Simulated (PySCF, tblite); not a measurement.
# C5H10BrFSi2: geometry, infrared bands and NMR shifts

Wanted: the infrared bands and NMR shifts of C5H10BrFSi2 (`CC#C[SiH2][C@@H](F)[C@@H]([SiH3])Br`), by calculation.

The runs use tblite 0.8.0 and PySCF 2.14.0, with density-fitted response routines of our own; the level of theory stands in each step. All values are computed, except where a source is named. Atoms are numbered from 0 throughout.

### 1 The starting structure

19 atoms, charge 0, multiplicity 1; geometry from: force field or distance geometry start.

Bonds of the start (Å): C0–C1 1.47, C1–C2 1.20, C2–Si3 1.88, Si3–C4 1.87, C4–F5 1.37, C4–C6 1.54, C6–Si7 1.86, C6–Br8 1.98, C0–H9 1.08, C0–H10 1.09, C0–H11 1.10, Si3–H12 1.49, Si3–H13 1.49, C4–H14 1.10, C6–H15 1.09, Si7–H16 1.49, Si7–H17 1.48, Si7–H18 1.49.

### 2 Geometry optimisation with GFN2-xTB

The job: settings as JSON, then the geometry in Å.

```
{"job": {"kind": "relax", "xc": "GFN2-xTB", "basis": "xTB"}, "charge": 0, "multiplicity": 1}
C      3.883900     0.739200    -0.914600
C      2.737700    -0.008600    -0.385300
C      1.827100    -0.639900     0.074800
Si     0.364400    -1.598200     0.763800
C     -1.252000    -1.011900     0.030700
F     -2.272200    -1.780000     0.514100
C     -1.599700     0.476600     0.179600
Si    -2.997300     1.068900    -0.888300
Br    -2.082500     0.890600     2.049900
H      4.349000     0.194400    -1.727800
H      4.624200     0.918200    -0.140700
H      3.543800     1.709300    -1.296800
H      0.560100    -3.044300     0.467800
H      0.366100    -1.470300     2.249600
H     -1.185700    -1.242400    -1.042800
H     -0.729200     1.103700    -0.006700
H     -2.661200     0.808400    -2.312800
H     -3.204900     2.524800    -0.749900
H     -4.281400     0.370900    -0.587500
```

Started as:

```
OMP_NUM_THREADS=1 python probes_run.py task.json out
```

One launch serves the whole session: the jobs run in the order shown.

Log:

```text
step      E/eV     max force
  0    -761.91758    2.329
  1    -762.01580    3.253
  2    -762.08279    1.460
  3    -762.11227    0.332
  4    -762.12302    0.217
  5    -762.13256    0.276
  6    -762.13837    0.241
  7    -762.14272    0.167
  8    -762.14583    0.150
  9    -762.14947    0.156
 10    -762.15339    0.162
 11    -762.15700    0.142
 12    -762.15978    0.162
 13    -762.16190    0.155
 14    -762.16390    0.129
 15    -762.16622    0.109
 16    -762.16898    0.123
 17    -762.17201    0.148
 18    -762.17474    0.151
 19    -762.17689    0.127
 20    -762.17888    0.125
 21    -762.18118    0.154
 22    -762.18369    0.161
 23    -762.18612    0.131
 24    -762.18828    0.114
 25    -762.19025    0.130
 26    -762.19227    0.143
 27    -762.19418    0.117
 28    -762.19579    0.098
 29    -762.19722    0.121
 30    -762.19855    0.131
 31    -762.19968    0.097
 32    -762.20076    0.071
 33    -762.20205    0.094
 34    -762.20372    0.148
 35    -762.20549    0.169
 36    -762.20679    0.109
 37    -762.20756    0.074
 38    -762.20824    0.065
 39    -762.20916    0.132
 40    -762.21027    0.156
 41    -762.21129    0.115
 42    -762.21199    0.063
 43    -762.21245    0.055
 44    -762.21280    0.056
 45    -762.21308    0.049
 46    -762.21330    0.046
 47    -762.21350    0.043
 48    -762.21370    0.032
 49    -762.21388    0.031
 50    -762.21403    0.027
 51    -762.21415    0.028
 52    -762.21427    0.030
 53    -762.21441    0.035
 54    -762.21460    0.034
 55    -762.21480    0.034
 56    -762.21501    0.030
 57    -762.21521    0.034
 58    -762.21541    0.033
 59    -762.21564    0.032
 60    -762.21590    0.038
 61    -762.21617    0.043
 62    -762.21649    0.050
 63    -762.21693    0.052
 64    -762.21760    0.062
 65    -762.21842    0.067
 66    -762.21908    0.056
 67    -762.21952    0.042
 68    -762.21988    0.044
 69    -762.22033    0.049
 70    -762.22102    0.063
 71    -762.22180    0.060
 72    -762.22251    0.052
 73    -762.22312    0.053
 74    -762.22378    0.065
 75    -762.22403    0.078
 76    -762.22520    0.076
 77    -762.22591    0.071
 78    -762.22693    0.055
 79    -762.22735    0.061
 80    -762.22833    0.057
 81    -762.22909    0.066
 82    -762.23002    0.066
 83    -762.23092    0.067
 84    -762.23196    0.066
 85    -762.23305    0.097
 86    -762.23428    0.098
 87    -762.23556    0.147
 88    -762.23743    0.121
 89    -762.24038    0.094
 90    -762.24176    0.084
 91    -762.24247    0.102
 92    -762.24354    0.055
 93    -762.24419    0.074
 94    -762.24478    0.076
 95    -762.24535    0.062
 96    -762.24612    0.052
 97    -762.24669    0.046
 98    -762.24739    0.063
 99    -762.24794    0.067
100    -762.24843    0.043
101    -762.24871    0.084
102    -762.24918    0.052
103    -762.24944    0.036
104    -762.24960    0.028
105    -762.24966    0.051
106    -762.24977    0.041
107    -762.24993    0.033
108    -762.25032    0.054
109    -762.25047    0.034
110    -762.25060    0.022
111    -762.25068    0.030
112    -762.25079    0.034
113    -762.25091    0.025
114    -762.25103    0.022
115    -762.25112    0.026
116    -762.25122    0.027
117    -762.25132    0.027
118    -762.25141    0.023
119    -762.25150    0.021
120    -762.25157    0.024
121    -762.25163    0.017
122    -762.25169    0.022
123    -762.25177    0.022
124    -762.25185    0.025
125    -762.25193    0.024
126    -762.25199    0.018
127    -762.25205    0.017
128    -762.25209    0.018
129    -762.25212    0.011
130    -762.25213    0.007
```

Along the way: (not every step is listed)

```tsv
step	energy from step 0 (eV)	largest force (eV/Å)
0	0.0000	2.3287
1	-0.0982	3.2532
2	-0.1652	1.4603
3	-0.1947	0.3320
4	-0.2054	0.2168
5	-0.2150	0.2756
6	-0.2208	0.2415
7	-0.2251	0.1667
8	-0.2283	0.1496
19	-0.2593	0.1274
30	-0.2810	0.1315
41	-0.2937	0.1150
52	-0.2967	0.0305
63	-0.2994	0.0522
74	-0.3062	0.0647
85	-0.3155	0.0974
96	-0.3285	0.0519
107	-0.3323	0.0330
118	-0.3338	0.0227
125	-0.3343	0.0241
126	-0.3344	0.0182
127	-0.3345	0.0171
128	-0.3345	0.0179
129	-0.3345	0.0114
130	-0.3345	0.0075
```

Distances of close pairs at the start and the end, largest changes first:

```tsv
bond	before (Å)	after (Å)	change (Å)
Si3–C4	1.869	1.933	+0.063
C6–Si7	1.856	1.918	+0.062
C2–Si3	1.880	1.840	-0.039
Si7–H18	1.492	1.456	-0.037
Si3–H13	1.491	1.459	-0.032
C4–F5	1.365	1.397	+0.031
C4–C6	1.536	1.509	-0.027
C0–C1	1.467	1.443	-0.024
```

The final coordinates are the input of the step that follows.

### 3 Vibrational analysis with GFN2-xTB

The job: settings as JSON, then the geometry in Å.

```
{"job": {"kind": "ir", "xc": "GFN2-xTB", "basis": "xTB"}, "charge": 0, "multiplicity": 1}
C      3.770390     0.848774    -0.584815
C      2.673043     0.004349    -0.177519
C      1.755691    -0.704868     0.154122
Si     0.333999    -1.728357     0.718103
C     -1.185518    -1.031928    -0.251825
F     -2.346510    -1.589181     0.288584
C     -1.340915     0.467896    -0.308184
Si    -3.140693     1.011989    -0.685790
Br    -0.861825     1.345203     1.393277
H      4.314228     0.385447    -1.407900
H      4.451675     0.995759     0.252646
H      3.393126     1.819053    -0.907554
H      0.486978    -3.121630     0.289668
H      0.069385    -1.604710     2.147739
H     -1.172256    -1.383185    -1.292821
H     -0.613276     0.861151    -1.017007
H     -3.551318     0.297143    -1.894383
H     -3.083428     2.455585    -0.908378
H     -3.962580     0.680762     0.468975
```

Log:

```text
mode    cm-1     km/mol
  1     -23.6      0.01
  2      25.4      1.36
  3      31.5      0.16
  4      60.1      0.63
  5     108.4      0.92
  6     129.3      0.44
  7     157.0      1.23
  8     163.5      6.25
  9     174.9      1.71
 10     194.0     17.75
 11     257.0      1.14
 12     302.2      8.33
 13     314.2      0.21
 14     329.4      6.18
 15     430.1     11.50
 16     480.8     76.66
 17     507.1     26.18
 18     534.5     12.68
 19     565.4     23.86
 20     586.4    110.71
 21     664.4     19.15
 22     697.7    282.21
 23     703.3    169.29
 24     750.6    109.64
 25     762.2     33.52
 26     776.0    172.47
 27     781.9    317.67
 28     790.0    252.78
 29     951.6     70.99
 30    1012.3      5.05
 31    1015.1      6.41
 32    1061.1      8.84
 33    1114.6      4.35
 34    1121.5     22.04
 35    1203.4      7.68
 36    1234.8     21.22
 37    1296.1     14.56
 38    1381.8      5.67
 39    1443.4      6.80
 40    1445.5      7.53
 41    2249.5    382.81
 42    2284.9    317.67
 43    2299.4    239.03
 44    2307.7    221.41
 45    2321.3    235.78
 46    2354.1    199.65
 47    2887.2     45.98
 48    2979.4     16.68
 49    3003.9     17.46
 50    3005.8     13.47
 51    3012.7     14.30
```

Which atoms move in the most intense modes:

```tsv
cm⁻¹	km/mol	atoms
698	282.2	H13 36 %, H12 30 %, Si3 13 %, C4 10 %
782	317.7	H13 47 %, H12 35 %
790	252.8	H17 29 %, H18 26 %, H16 21 %
2250	382.8	H12 96 %
2285	317.7	H16 96 %
2299	239.0	H17 97 %
2308	221.4	H13 95 %
2321	235.8	C1 52 %, C2 46 %
```

### 4 Nuclear shieldings: PBE0/pcSseg-1

Same as in step 3 but for these lines:

```diff
@@ -1,2 +1,2 @@
-{"job": {"kind": "ir", "xc": "GFN2-xTB", "basis": "xTB"}, "charge": 0, "multiplicity": 1}
+{"job": {"kind": "nmr", "xc": "PBE0", "basis": "pcSseg-1"}, "charge": 0, "multiplicity": 1}
 C      3.770390     0.848774    -0.584815
```

With the program's defaults for keys left out, this is: GIAO PBE0/pcSseg-1 NMR shielding, non-relativistic, gas phase.

Log:

```text
coarse grid: 76080 points
cycle   1  E = -3448.1887092205  dE = -4.399e-01  |g| = 8.715e-01  |ddm| = 4.253e+00
cycle   2  E = -3448.1640033536  dE =  2.471e-02  |g| = 7.839e-01  |ddm| = 1.212e+00
cycle   3  E = -3448.2502889978  dE = -8.629e-02  |g| = 2.550e-01  |ddm| = 7.932e-01
cycle   4  E = -3448.2599991692  dE = -9.710e-03  |g| = 7.656e-02  |ddm| = 1.959e-01
cycle   5  E = -3448.2610676919  dE = -1.069e-03  |g| = 3.516e-02  |ddm| = 8.082e-02
cycle   6  E = -3448.2613484862  dE = -2.808e-04  |g| = 6.417e-03  |ddm| = 2.754e-02
cycle   7  E = -3448.2613578483  dE = -9.362e-06  |g| = 2.032e-03  |ddm| = 8.761e-03
final grid: 158296 points
cycle   8  E = -3448.2614079958  dE =  1.865e-06  |g| = 3.395e-03  |ddm| = 6.203e-03
cycle   9  E = -3448.2614017031  dE =  6.293e-06  |g| = 6.007e-03  |ddm| = 8.915e-03
cycle  10  E = -3448.2614110240  dE = -9.321e-06  |g| = 6.764e-04  |ddm| = 5.507e-03
cycle  11  E = -3448.2614111321  dE = -1.080e-07  |g| = 1.109e-04  |ddm| = 5.453e-04
cycle  12  E = -3448.2614111347  dE = -2.692e-09  |g| = 2.063e-05  |ddm| = 9.702e-05
cycle  13  E = -3448.2614111348  dE = -8.458e-11  |g| = 3.368e-06  |ddm| = 1.783e-05
converged SCF energy = -3448.2614111348

GIAO shielding tensors (ppm)
atom      isotropic    diamagn.    paramagn.     s11        s22        s33       span
  0 C      180.861     251.749     -70.888    171.789    172.548    198.245     26.456
  1 C       71.105     275.375    -204.270    -27.635    -25.728    266.678    294.313
  2 C      107.113     258.454    -151.341     21.224     30.980    269.135    247.911
  3 Si     423.020     881.117    -458.097    405.885    419.937    443.239     37.354
  4 C       90.339     252.575    -162.236     57.068     77.713    136.236     79.168
  5 F      411.398     474.307     -62.909    362.536    417.958    453.701     91.165
  6 C      133.274     250.843    -117.569     97.551    146.616    155.655     58.104
  7 Si     413.384     879.612    -466.228    382.782    399.217    458.154     75.372
  8 Br    2246.945    3126.414    -879.469   1806.653   2003.632   2930.550   1123.897
  9 H       29.619      26.238       3.381     24.454     27.555     36.848     12.394
 10 H       29.541      25.978       3.563     24.532     27.559     36.533     12.001
 11 H       29.573      31.945      -2.372     24.074     29.002     35.643     11.569
 12 H       27.303      28.485      -1.182     23.339     25.420     33.149      9.811
 13 H       26.879      29.383      -2.504     23.498     26.353     30.787      7.289
 14 H       26.509      32.855      -6.346     23.642     26.725     29.160      5.518
 15 H       27.546      34.131      -6.585     23.844     25.781     33.013      9.169
 16 H       27.472      28.646      -1.174     23.376     25.022     34.019     10.643
 17 H       27.669      29.112      -1.444     23.708     26.250     33.048      9.340
 18 H       27.424      29.248      -1.824     24.021     26.333     31.919      7.898
```

Wall time 56 s (1 thread of Arm Neoverse V1, shared host); peak memory 1.1 GiB.

The references, computed at this level on geometries of the same kind, shield at (ppm): 1H TMS 31.72, 13C TMS 186.9, 29Si TMS 349.2, 19F CFCl3 170.9, 79Br HBr 2622. Their shielding less the atom's gives the shift. The references are single molecules in the gas phase, so shifts against H2O, NH3, PH3, H3PO4 or CFCl3 are not on the usual liquid scales and can be off by tens of ppm. Atoms listed in one row are averaged.

```tsv
atoms	environment	σ (ppm)	δ (ppm)	δ scaled to CDCl3
C1	alkyne carbon	71.1	115.8	111.1
C4	sp3 CH bonded to F and Si	90.3	96.6	92.4
C2	alkyne carbon	107.1	79.8	76.0
C6	sp3 CH bonded to Br and Si	133.3	53.7	35.6
C0	propargylic methyl carbon	180.9	6.1	4.0
H14	hydrogen on an sp3 CH bonded to F and Si	26.51	5.21	5.02
H13	hydrogen on a silicon bonded to 2 C	26.88	4.84	–
H12	hydrogen on a silicon bonded to 2 C	27.30	4.41	–
H16, H17, H18	hydrogen on a silicon bonded to C	27.52	4.20	–
H15	hydrogen on an sp3 CH bonded to Br and Si	27.55	4.17	4.04
H9, H10, H11	hydrogen on a propargylic methyl carbon	29.58	2.14	2.12
Si7	silicon bonded to C, 3 H	413.4	-64.2	–
Si3	silicon bonded to 2 C, 2 H	423.0	-73.9	–
F5	fluorine on an sp3 carbon	411.4	-240.5	–
Br8	bromine bonded to C	2247	375	–
```

The scaled column applies a straight-line fit of computed shieldings to shifts measured in CDCl3, with any fitted terms for Cl, Br or S neighbours, and one for carbons that bear F (root-mean-square error 0.16 ppm for H, 1.9 ppm for C).

Charges from the same density, by scheme (e):

```tsv
atoms	Mulliken	IAO	Hirshfeld	ESP fit
C0	-0.16	-0.44	-0.09	-0.54
C1	-0.13	0.02	-0.02	0.25
C2	-0.43	-0.39	-0.19	-0.50
Si3	0.70	0.77	0.33	0.54
C4	-0.04	-0.09	-0.03	-0.09
F5	-0.34	-0.33	-0.11	-0.18
C6	-0.49	-0.41	-0.10	-0.53
Si7	0.58	0.62	0.29	0.36
Br8	-0.15	-0.07	-0.02	-0.04
```

Mayer bond orders: C0–C1 1.18, C1–C2 2.53, C2–Si3 1.00, Si3–C4 0.82, C4–F5 0.82, C4–C6 0.98, C6–Si7 0.79, C6–Br8 0.99.

### 5 Summary of results

```
                                                              quantity                                   value
                             strongest single infrared mode (GFN2-xTB)                   2250 cm⁻¹, 383 km/mol
                                          zero-point energy (GFN2-xTB)                           77.6 kcal/mol
                                13C shifts against TMS (PBE0/pcSseg-1)        115.8, 96.6, 79.8, 53.7, 6.1 ppm
1H shifts against TMS (PBE0/pcSseg-1, means over atoms taken as alike)  5.21, 4.84, 4.41, 4.20, 4.17, 2.14 ppm
                               29Si shifts against TMS (PBE0/pcSseg-1)                        -64.2, -73.9 ppm
                              19F shifts against CFCl3 (PBE0/pcSseg-1)                              -240.5 ppm
                               79Br shifts against HBr (PBE0/pcSseg-1)                                 375 ppm
```

**Reading.** Over 130 steps the energy fell by 0.335 eV; of the close pairs, Si3–C4 changed most, 1.869 to 1.933 Å. The lowest mode is imaginary (24i cm⁻¹), so the xTB geometry is not a minimum. The strongest single mode, at 2250 cm⁻¹, moves mainly H12. Unscaled tight-binding wavenumbers are off by several per cent, some by more. Its intensities can rank the bands wrongly. C6 stands next to heavy halogen, whose spin-orbit shielding this run leaves out, so the computed shift lies too far downfield, most of all for carbon beside Br or I. The most deshielded hydrogen is H14 (hydrogen on an sp3 CH bonded to F and Si), at 5.21 ppm: its carbon carries F, which withdraws density. At PBE0/pcSseg-1: Shielding is most anisotropic at Br8 (span 1124 ppm, paramagnetic term -879 ppm). Spin-orbit coupling is left out, which matters for shieldings and couplings at and beside the heavy atoms.
